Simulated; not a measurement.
# CH6GeO2: molecular dynamics

The plan is to follow the molecule's vibrations and see whether its bonds hold. The start is relaxed first. Runs: 40 steps of 2.5 fs under a Langevin thermostat at 700 K; 250 steps of 0.25 fs at constant energy, with velocities drawn for 3000 K. SMILES of the start: [CH3][GeH]([OH])[OH].

All numbers below are computed with an electronic-structure code (RKS PBE-D4/def2-SVP).

### 1 The starting structure

Bond lengths: Ge1–O2 1.770 Å, O2–H3 1.010 Å, Ge1–O4 1.770 Å, O4–H5 1.010 Å, Ge1–C6 1.959 Å, C6–H7 1.110 Å, C6–H8 1.110 Å, C6–H9 1.110 Å, Ge1–H10 1.549 Å. Angles: Ge1–O2–H3 109.5°, O2–Ge1–O4 109.4°, O2–Ge1–C6 109.5°, O2–Ge1–H10 109.5°, O4–Ge1–C6 109.5°, O4–Ge1–H10 109.5°, C6–Ge1–H10 109.5°, Ge1–O4–H5 109.5°, Ge1–C6–H7 109.5°, Ge1–C6–H8 109.5°, Ge1–C6–H9 109.5°, H7–C6–H8 109.4°, H7–C6–H9 109.4°, H8–C6–H9 109.4°.

Coordinates:

```xyz
10

Ge    0.0000    0.0000    0.0000
O     0.0000    0.0000    1.7700
H    -0.9095   -0.2814    2.1071
O     1.6691    0.0000   -0.5894
H     1.9855   -0.9521   -0.7061
C    -0.9232    1.5994   -0.6527
H    -1.9758    1.3458   -0.8971
H    -0.9048    2.3840    0.1322
H    -0.4128    1.9760   -1.5636
H    -0.7300   -1.2648   -0.5162
```

### 2 Relaxing the start

The input, input.yaml:

```yaml
crystal:
  periodic: [false, false, false]
  atoms:
    - { symbol: Ge, position_ang: [0.0, 0.0, 0.0] }
    - { symbol: O, position_ang: [0.0, 0.0, 1.77] }
    - { symbol: H, position_ang: [-0.9095, -0.2814, 2.1071] }
    - { symbol: O, position_ang: [1.6691, 0.0, -0.5894] }
    - { symbol: H, position_ang: [1.9855, -0.9521, -0.7061] }
    - { symbol: C, position_ang: [-0.9232, 1.5994, -0.6527] }
    - { symbol: H, position_ang: [-1.9758, 1.3458, -0.8971] }
    - { symbol: H, position_ang: [-0.9048, 2.384, 0.1322] }
    - { symbol: H, position_ang: [-0.4128, 1.976, -1.5636] }
    - { symbol: H, position_ang: [-0.73, -1.2648, -0.5162] }
basis:
  gaussian: { orbitals: def2-SVP }
hamiltonian:
  xc: pbe
  dispersion: d4
relax:
  f_tol: 0.02
  max_steps: 40
```

Run with:

```
$ dft run input.yaml --threads 4 --pin off --max-ram 5120MiB --backend cpu --events-out ev --progress --plain --runs-dir out
```

The log of the run, cut to the lines that bear on the results:

```text
Warning: RAYON_NUM_THREADS=4 ignored (pool sized by the plan → 4); use --threads N
[...]
Functional definition: PBE
[...]
1143 factors; their error is unknown
[...]
mean field -61722.59425886 eV, -2268.2635019359 hartree, gradient 1.6e-5 eV, S^2 0.000000; 0 other end points of the search recorded, 0 dependent functions left out
[...]
reference -61722.59429339 eV, -2268.2635032052 hartree; 30, 30 occupied and 74, 74 virtual orbitals, 1143 factors
relax step   1: F+E_penalty+E_count = -61722.76148305 eV  Δ(F+E_penalty+E_count) = +0.000e0 eV  max|allowed force component| = 1.467e0 eV/Å  Δτ_max = 0.0000 Å  (27 SCF iters, accepted)
[...]
relax step   4: F+E_penalty+E_count = -61722.91611268 eV  Δ(F+E_penalty+E_count) = -1.186e-2 eV  max|allowed force component| = 6.030e-1 eV/Å  Δτ_max = 0.2000 Å  (34 SCF iters, accepted)
[...]
relax step   7: F+E_penalty+E_count = -61722.96048554 eV  Δ(F+E_penalty+E_count) = -7.215e-3 eV  max|allowed force component| = 7.155e-2 eV/Å  Δτ_max = 0.1563 Å  (34 SCF iters, accepted)
[...]
relax step  10: F+E_penalty+E_count = -61722.96263545 eV  Δ(F+E_penalty+E_count) = +1.440e-3 eV  max|allowed force component| = 2.516e-1 eV/Å  Δτ_max = 0.0379 Å  (28 SCF iters, rejected (line search))
[...]
relax step  11: F+E_penalty+E_count = -61722.96412929 eV  Δ(F+E_penalty+E_count) = -5.402e-5 eV  max|allowed force component| = 2.584e-2 eV/Å  Δτ_max = 0.0048 Å  (30 SCF iters, accepted)
[...]
relax step  12: F+E_penalty+E_count = -61722.96417204 eV  Δ(F+E_penalty+E_count) = -4.276e-5 eV  max|allowed force component| = 9.857e-3 eV/Å  Δτ_max = 0.0095 Å  (30 SCF iters, accepted)
1143 factors; their error is unknown
mean field -61722.79695010 eV, -2268.2709507018 hartree, gradient 1.1e-5 eV, S^2 0.000000; 1 other end points of the search recorded, 0 dependent functions left out
[...]
reference -61722.79698543 eV, -2268.2709520000 hartree; 30, 30 occupied and 74, 74 virtual orbitals, 1143 factors
Total energy: -61722.96420737 eV, -2268.2770972931 hartree
Atom 0 at    -0.194444    -0.002188    -0.064475 Å, force    -0.002485     0.009857    -0.002258 eV/Å
Atom 1 at    -0.343868     0.083438     1.731210 Å, force     0.000926    -0.005531    -0.002191 eV/Å
Atom 2 at    -0.256578    -0.797065     2.139258 Å, force    -0.000237     0.002239     0.002997 eV/Å
Atom 3 at     1.538536     0.009574    -0.559806 Å, force    -0.001063    -0.003704     0.003058 eV/Å
Atom 4 at     2.006953    -0.787706    -0.252487 Å, force     0.003388    -0.001045    -0.001698 eV/Å
Atom 5 at    -0.920273     1.661566    -0.744665 Å, force    -0.001288    -0.003308     0.000782 eV/Å
Atom 6 at    -2.023728     1.611061    -0.809322 Å, force    -0.001309     0.000567    -0.000567 eV/Å
Atom 7 at    -0.637602     2.477119    -0.051560 Å, force     0.000500     0.000505     0.000854 eV/Å
Atom 8 at    -0.501178     1.873913    -1.746339 Å, force     0.000092    -0.000050    -0.001211 eV/Å
Atom 9 at    -0.869319    -1.322812    -0.557615 Å, force     0.001474     0.000468     0.000234 eV/Å
Dipole moment:    -0.089756    -0.369967     0.002607 e Å
```

Wall time 12 s (4 threads of Arm Neoverse V2, shared host); peak memory 0.14 GiB.

Relaxation path:

```csv
step,energy from step 1 (eV),largest force component (eV/Å)
1,0.0000,1.4668
2,-0.1116,1.0465
3,-0.1428,0.6500
4,-0.1546,0.6030
5,-0.1793,0.2221
6,-0.1918,0.2950
7,-0.1990,0.0715
8,-0.2022,0.0351
9,-0.2026,0.0193
10x,-0.2012,0.2516
11,-0.2026,0.0258
12,-0.2027,0.0099
```

Step 1 is the start. 1 step was tried and not accepted (10; marked x where the table lists them).

After: Bond lengths: Ge1–O2 1.804 Å, O2–H3 0.974 Å, Ge1–O4 1.802 Å, O4–H5 0.974 Å, Ge1–C6 1.938 Å, C6–H7 1.107 Å, C6–H8 1.107 Å, C6–H9 1.106 Å, Ge1–H10 1.563 Å. Angles: Ge1–O2–H3 111.5°, O2–Ge1–O4 110.7°, O2–Ge1–C6 106.1°, O2–Ge1–H10 108.6°, O4–Ge1–C6 105.0°, O4–Ge1–H10 109.5°, C6–Ge1–H10 116.9°, Ge1–O4–H5 111.7°, Ge1–C6–H7 110.8°, Ge1–C6–H8 108.5°, Ge1–C6–H9 109.9°, H7–C6–H8 109.0°, H7–C6–H9 109.5°, H8–C6–H9 109.2°.

### 3 Run 1

40 steps of 2.5 fs under a Langevin thermostat at 700 K, from the relaxed start.

The input, input.yaml:

```yaml
crystal:
  periodic: [false, false, false]
  atoms:
    - { symbol: Ge, position_ang: [-0.194444, -0.002188, -0.064475] }
    - { symbol: O, position_ang: [-0.343868, 0.083438, 1.73121] }
    - { symbol: H, position_ang: [-0.256578, -0.797065, 2.139258] }
    - { symbol: O, position_ang: [1.538536, 0.009574, -0.559806] }
    - { symbol: H, position_ang: [2.006953, -0.787706, -0.252487] }
    - { symbol: C, position_ang: [-0.920273, 1.661566, -0.744665] }
    - { symbol: H, position_ang: [-2.023728, 1.611061, -0.809322] }
    - { symbol: H, position_ang: [-0.637602, 2.477119, -0.05156] }
    - { symbol: H, position_ang: [-0.501178, 1.873913, -1.746339] }
    - { symbol: H, position_ang: [-0.869319, -1.322812, -0.557615] }
basis:
  gaussian: { orbitals: def2-SVP }
hamiltonian:
  xc: pbe
  dispersion: d4
md:
  timestep: 2.5
  n_steps: 40
  ensemble: nvt_langevin
  temperature: 700.0
  initial_velocities: maxwell_boltzmann
  seed: 14925
  friction: 0.02
```

Run with:

```
$ dft run input.yaml --threads 4 --pin off --max-ram 5120MiB --backend cpu --events-out ev --progress --plain --runs-dir out
```

The log of the run, cut to the lines that bear on the results:

```text
Warning: RAYON_NUM_THREADS=4 ignored (pool sized by the plan → 4); use --threads N
[...]
[... 1 set-up line as earlier in the session ...]
[...]
1143 factors; their error is unknown
[...]
mean field -61722.79696700 eV, -2268.2709513229 hartree, gradient 2.3e-5 eV, S^2 0.000000; 0 other end points of the search recorded, 0 dependent functions left out
[...]
reference -61722.79700210 eV, -2268.2709526128 hartree; 30, 30 occupied and 74, 74 virtual orbitals, 1143 factors
md step     0: t =     0.00 fs  T =   630.0 K  F+E_penalty+E_count = -61722.96418895 eV  E_kin = 0.814338 eV  (27 SCF iters)
[...]
md step    10: t =    25.00 fs  T =   397.0 K  F+E_penalty+E_count = -61722.43841663 eV  E_kin = 0.513216 eV  (30 SCF iters, 7 dispersion substeps)
[...]
md step    20: t =    50.00 fs  T =   505.8 K  F+E_penalty+E_count = -61722.48669433 eV  E_kin = 0.653791 eV  (29 SCF iters, 7 dispersion substeps)
[...]
Total energy: -61713.41661180 eV, -2267.9262296275 hartree
Atom 0 at    -0.107700     0.113221     0.062666 Å, force    -3.436478     0.408256    -0.542049 eV/Å
Atom 1 at    -1.401249     0.375585     1.387178 Å, force     2.595758    -0.331596    -1.315656 eV/Å
Atom 2 at    20.839287    -2.560479     6.433947 Å, force    -0.000004     0.000014     0.000007 eV/Å
Atom 3 at     1.626371    -0.090044    -0.300492 Å, force    -0.355871     2.334583     7.867741 eV/Å
Atom 4 at     1.789157    -0.356521    -1.114871 Å, force     1.069739    -2.220715    -6.810219 eV/Å
Atom 5 at    -0.639376     1.533810    -1.277111 Å, force    13.685569     0.456853     1.316540 eV/Å
Atom 6 at    -1.510579     1.690251    -1.310565 Å, force   -14.115012     1.576305    -0.396237 eV/Å
Atom 7 at    -0.298605     2.599766    -0.929319 Å, force     0.045341    -1.544772     0.148463 eV/Å
Atom 8 at    -0.244279     1.580876    -2.295978 Å, force     0.445126    -0.886264    -0.406628 eV/Å
Atom 9 at    -0.695505    -1.310052    -0.410939 Å, force     0.065833     0.207337     0.138038 eV/Å
Dipole moment:     0.398977    -0.000293    -0.566261 e Å
```

Wall time 43 s (4 threads of Arm Neoverse V2, shared host); peak memory 0.2 GiB.

### 4 The trajectory

The trajectory, every 3 steps (energies from step 0):

```csv
time (fs),T (K),potential energy change (meV/atom)
0.0,630,0.0
7.5,234,45.0
15.0,431,31.4
22.5,385,43.4
30.0,325,80.6
37.5,288,82.0
45.0,612,38.0
52.5,560,79.3
60.0,600,114.1
67.5,794,90.4
75.0,815,241.0
82.5,64432,747.7
90.0,47463,781.7
97.5,35901,845.8
100.0,33119,954.8
```

time (fs), T (K) and a bar:
```
      0.0        630 
      5.0        441 
      7.5        234 
     12.5        301 
     17.5        499 
     22.5        385 
     25.0        397 
     30.0        325 
     35.0        390 
     40.0        421 
     42.5        627 
     47.5        562 
     52.5        560 
     57.5        603 
     60.0        600 
     65.0        681 
     70.0        931 
     75.0        815 
     77.5       1768 #
     82.5      64432 ##############################
     87.5      51817 ########################
     92.5      43012 ####################
     95.0      39686 ##################
    100.0      33119 ###############
```

Bonds that form or break, judged by distance (formed within 1.15 times the sum of covalent radii and held on average over 10 fs, broken when stretched by half; pairs already stretched at the start don't count as bonds):

```csv
time (fs),bond,event
82.5,O2–H3,breaks
```

### 5 Snapshots as a file

Extended XYZ, with forces in eV/Å:

```xyz
10
time_fs=12.5 T=301 dE=0.4462
Ge   -0.174    0.002   -0.027   -0.493    0.740   -1.795
O    -0.356    0.034    1.722    0.302    0.664    0.633
H    -0.821   -0.724    2.070   -0.410   -0.803    0.389
O     1.543    0.022   -0.516    0.393    1.041    0.116
H     1.899   -0.862   -0.375    0.241   -0.439    0.060
C    -1.013    1.673   -0.768    1.110    1.142   -0.026
H    -2.130    1.766   -0.932    0.861   -0.500    0.049
H    -0.732    2.523   -0.056   -0.327   -0.827   -0.285
H    -0.414    1.981   -1.700   -0.865   -0.593    0.658
H    -0.471   -1.333   -0.739   -0.812   -0.424    0.202
10
time_fs=25.0 T=397 dE=0.5258
Ge   -0.173    0.001   -0.032   -0.216   -1.004    1.075
O    -0.418    0.031    1.811   -0.097   -0.186   -0.535
H    -1.021   -0.696    2.114    0.562    0.513   -0.477
O     1.600    0.057   -0.429    1.123   -2.632    0.089
H     2.143   -0.853   -0.373   -1.838    2.584    0.032
C    -0.888    1.669   -0.742   -0.826   -1.105   -0.908
H    -1.956    1.393   -1.005    0.377    0.616    0.836
H    -0.722    2.423    0.038   -0.394    0.364    0.025
H    -0.516    1.962   -1.739    0.638    0.085    0.168
H    -1.005   -1.381   -0.335    0.671    0.766   -0.304
10
time_fs=37.5 T=288 dE=0.8196
Ge   -0.181   -0.002   -0.026    0.121    0.012    1.133
O    -0.391    0.124    1.797    1.295    1.190   -1.056
H    -0.986   -0.563    2.048   -1.026   -1.264    0.557
O     1.599    0.010   -0.388   -4.512    5.154   -0.674
H     2.112   -0.698   -0.326    3.658   -5.564    0.676
C    -0.778    1.666   -0.766   -0.961    0.028    1.651
H    -1.856    1.461   -0.759   -0.567    0.117   -0.645
H    -0.728    2.497   -0.028    0.559   -0.147   -0.055
H    -0.404    1.958   -1.721    0.422    0.275   -1.237
H    -1.302   -1.156   -0.285    1.011    0.199   -0.349
10
time_fs=50.0 T=506 dE=0.4775
Ge   -0.177   -0.004   -0.015   -0.347    1.603   -0.904
O    -0.340    0.236    1.755   -0.506   -0.892    0.432
H    -0.865   -0.495    2.155    0.307    0.352   -0.020
O     1.588   -0.030   -0.388    0.121   -1.960    0.416
H     1.789   -1.011   -0.206    0.183    1.639   -0.375
C    -0.798    1.753   -0.771    3.261   -1.510   -0.186
H    -1.814    1.810   -0.983   -2.670    0.511    0.276
H    -0.257    2.560   -0.249   -0.598    0.171    0.374
H    -0.354    1.760   -1.776    0.361   -0.053   -0.463
H    -0.772   -1.304   -0.688   -0.113    0.140    0.451
10
time_fs=62.5 T=852 dE=0.9011
Ge   -0.169    0.030   -0.012    0.953    0.868    0.193
O    -0.279    0.279    1.770   -0.545    1.902   -1.405
H    -0.234   -0.515    2.254    0.185   -2.112    1.310
O     1.623   -0.054   -0.396    0.529   -3.367    0.190
H     1.836   -1.121   -0.351   -0.619    3.699   -0.203
C    -0.720    1.714   -0.868   -2.086   -0.434   -0.005
H    -1.808    2.208   -0.783    1.874   -1.593   -0.569
H    -0.119    2.460   -0.409    1.251    1.070    0.858
H    -0.266    1.532   -1.861   -0.641    0.451   -0.432
H    -0.471   -1.351   -0.589   -0.900   -0.485    0.062
10
time_fs=75.0 T=815 dE=2.4097
Ge   -0.136    0.068   -0.009    1.239   -2.596   -0.453
O    -0.256    0.306    1.738    3.805   -2.530    3.340
H     0.698   -0.416    2.291   -4.043    3.075   -2.561
O     1.680   -0.084   -0.380   -2.962    6.381    1.833
H     1.939   -0.892   -0.594    1.917   -6.369   -1.644
C    -0.643    1.603   -0.962   -3.301    2.426   -1.340
H    -1.923    1.865   -0.923    3.594   -0.633    0.201
H    -0.034    2.477   -0.558   -0.736   -0.593   -0.299
H    -0.442    1.532   -2.084    0.005   -0.152    1.051
H    -0.877   -1.379   -0.286    0.482    0.991   -0.129
10
time_fs=87.5 T=51817 dE=7.7083
Ge   -0.099    0.081    0.006   -1.286   -0.409    1.327
O    -0.728    0.312    1.670    0.883   -0.187   -1.053
H     9.030   -0.944    3.940    0.000    0.000    0.000
O     1.708   -0.076   -0.318   -0.468   -2.268   -1.642
H     1.838   -0.843   -1.028   -0.276    1.992    1.914
C    -0.692    1.587   -1.126    1.846    1.693    0.279
H    -1.800    1.622   -0.984    0.458    0.325   -0.289
H    -0.061    2.622   -0.754   -1.825   -2.724   -1.083
H    -0.332    1.212   -2.140   -0.566    0.816    0.605
H    -1.227   -1.194   -0.280    1.233    0.762   -0.057
10
time_fs=100.0 T=33119 dE=9.5476
Ge   -0.108    0.113    0.063   -3.437    0.408   -0.542
O    -1.401    0.376    1.387    2.596   -0.332   -1.316
H    20.839   -2.561    6.434    0.000    0.000    0.000
O     1.626   -0.090   -0.300   -0.356    2.335    7.868
H     1.789   -0.356   -1.115    1.070   -2.221   -6.810
C    -0.639    1.534   -1.277   13.686    0.457    1.317
H    -1.511    1.690   -1.311  -14.115    1.576   -0.396
H    -0.299    2.600   -0.929    0.045   -1.545    0.148
H    -0.244    1.581   -2.296    0.445   -0.886   -0.407
H    -0.696   -1.310   -0.411    0.066    0.207    0.138
```

Reading of run 1. The run blows up, reaching 64432 K, so it describes no real motion.

### 6 Run 2

250 steps of 0.25 fs at constant energy, with velocities drawn for 3000 K, from the relaxed start.

Edit input.yaml of step 3 so:

```diff
@@ -19,8 +19,7 @@
 md:
-  timestep: 2.5
-  n_steps: 40
-  ensemble: nvt_langevin
-  temperature: 700.0
+  timestep: 0.25
+  n_steps: 250
+  ensemble: nve
+  temperature: 3000.0
   initial_velocities: maxwell_boltzmann
-  seed: 14925
-  friction: 0.02
+  seed: 485858
```

Run with:

```
$ dft run input.yaml --threads 4 --pin off --max-ram 5120MiB --backend cpu --events-out ev --progress --plain --runs-dir out
```

The log of the run, cut to the lines that bear on the results:

```text
Warning: RAYON_NUM_THREADS=4 ignored (pool sized by the plan → 4); use --threads N
[...]
[... 1 set-up line as earlier in the session ...]
[...]
1143 factors; their error is unknown
[...]
mean field -61722.79696700 eV, -2268.2709513229 hartree, gradient 2.3e-5 eV, S^2 0.000000; 0 other end points of the search recorded, 0 dependent functions left out
[...]
reference -61722.79700210 eV, -2268.2709526128 hartree; 30, 30 occupied and 74, 74 virtual orbitals, 1143 factors
md step     0: t =     0.00 fs  T =  3000.0 K  F+E_penalty+E_count = -61722.96418895 eV  E_kin = 3.102240 eV  conserved = -61719.86194897 eV  (27 SCF iters)
[...]
md step    17: t =     4.25 fs  T =  2370.4 K  F+E_penalty+E_count = -61722.30978213 eV  E_kin = 2.451207 eV  conserved = -61719.85857512 eV  (29 SCF iters, 3 dispersion substeps)
[...]
md step    34: t =     8.50 fs  T =  1860.8 K  F+E_penalty+E_count = -61721.78180922 eV  E_kin = 1.924200 eV  conserved = -61719.85760966 eV  (29 SCF iters, 3 dispersion substeps)
[...]
md step    51: t =    12.75 fs  T =  1950.9 K  F+E_penalty+E_count = -61721.87997502 eV  E_kin = 2.017398 eV  conserved = -61719.86257680 eV  (30 SCF iters, 3 dispersion substeps)
[...]
md step    68: t =    17.00 fs  T =  1186.6 K  F+E_penalty+E_count = -61721.08378154 eV  E_kin = 1.227031 eV  conserved = -61719.85675077 eV  (30 SCF iters, 3 dispersion substeps)
md step    69: t =    17.25 fs  T =  1232.0 K  F+E_penalty+E_count = -61721.13079557 eV  E_kin = 1.273991 eV  conserved = -61719.85680472 eV  (30 SCF iters, 3 dispersion substeps)
md step    70: t =    17.50 fs  T =  1291.3 K  F+E_penalty+E_count = -61721.19214769 eV  E_kin = 1.335259 eV  conserved = -61719.85688835 eV  (30 SCF iters, 3 dispersion substeps)
```

### 7 The log goes on: dynamics from the start

Output, continued, cut to the lines that bear on the results:

```text
md step    71: t =    17.75 fs  T =  1363.1 K  F+E_penalty+E_count = -61721.26656641 eV  E_kin = 1.409549 eV  conserved = -61719.85701707 eV  (30 SCF iters, 3 dispersion substeps)
[...]
md step    93: t =    23.25 fs  T =  1725.2 K  F+E_penalty+E_count = -61721.64494328 eV  E_kin = 1.783997 eV  conserved = -61719.86094621 eV  (29 SCF iters, 3 dispersion substeps)
[...]
md step   115: t =    28.75 fs  T =  1238.9 K  F+E_penalty+E_count = -61721.13907868 eV  E_kin = 1.281083 eV  conserved = -61719.85799521 eV  (30 SCF iters, 3 dispersion substeps)
[...]
md step   137: t =    34.25 fs  T =  1458.2 K  F+E_penalty+E_count = -61721.36620643 eV  E_kin = 1.507844 eV  conserved = -61719.85836213 eV  (29 SCF iters, 3 dispersion substeps)
[...]
md step   159: t =    39.75 fs  T =  1787.0 K  F+E_penalty+E_count = -61721.70859581 eV  E_kin = 1.847867 eV  conserved = -61719.86072922 eV  (30 SCF iters, 3 dispersion substeps)
md step   160: t =    40.00 fs  T =  1813.0 K  F+E_penalty+E_count = -61721.73641504 eV  E_kin = 1.874757 eV  conserved = -61719.86165776 eV  (30 SCF iters, 3 dispersion substeps)
md step   161: t =    40.25 fs  T =  1789.5 K  F+E_penalty+E_count = -61721.71267175 eV  E_kin = 1.850439 eV  conserved = -61719.86223306 eV  (30 SCF iters, 3 dispersion substeps)
```

### 8 The output, continued: dynamics from the start

Output, continued, cut to the lines that bear on the results:

```text
md step   162: t =    40.50 fs  T =  1711.8 K  F+E_penalty+E_count = -61721.63213674 eV  E_kin = 1.770101 eV  conserved = -61719.86203618 eV  (28 SCF iters, 3 dispersion substeps)
[...]
md step   180: t =    45.00 fs  T =  1566.2 K  F+E_penalty+E_count = -61721.47680851 eV  E_kin = 1.619588 eV  conserved = -61719.85722045 eV  (30 SCF iters, 3 dispersion substeps)
[...]
md step   198: t =    49.50 fs  T =  2164.0 K  F+E_penalty+E_count = -61722.09757588 eV  E_kin = 2.237726 eV  conserved = -61719.85985022 eV  (29 SCF iters, 3 dispersion substeps)
[...]
md step   216: t =    54.00 fs  T =  2035.6 K  F+E_penalty+E_count = -61721.96403754 eV  E_kin = 2.105014 eV  conserved = -61719.85902352 eV  (30 SCF iters, 3 dispersion substeps)
[...]
Atom 0 at    -0.118118     0.032150    -0.132154 Å, force    -2.927243    -0.309789     2.712454 eV/Å
Atom 1 at    -0.498242    -0.009216     1.745134 Å, force    -0.155729    -7.176046    -3.200348 eV/Å
Atom 2 at    -0.387385     0.844315     1.857108 Å, force     0.820778     7.652293     1.824906 eV/Å
Atom 3 at     1.583141    -0.182844    -0.297711 Å, force     2.102131     0.410564    -0.166531 eV/Å
Atom 4 at     1.925012    -0.139515    -1.205708 Å, force     0.071176     0.019904    -0.120153 eV/Å
Atom 5 at    -1.157763     1.636143    -0.646082 Å, force     0.314143     1.350303     0.824655 eV/Å
Atom 6 at    -1.248413     2.402031     0.222808 Å, force    -0.002047    -1.320424    -0.674480 eV/Å
Atom 7 at    -0.620366     2.270632    -1.374791 Å, force    -0.194229    -0.217837    -0.595703 eV/Å
Atom 8 at    -2.190671     1.351484    -0.973082 Å, force     0.509005     0.109417    -0.007633 eV/Å
Atom 9 at    -0.687108    -1.320964    -0.483539 Å, force    -0.537986    -0.518385    -0.597168 eV/Å
Dipole moment:     0.002503     0.494014    -0.690644 e Å
```

It took 3.5 min on 4 threads of Arm Neoverse V2, shared host; peak memory 0.16 GiB.

(Continued in part 2 of 2.)
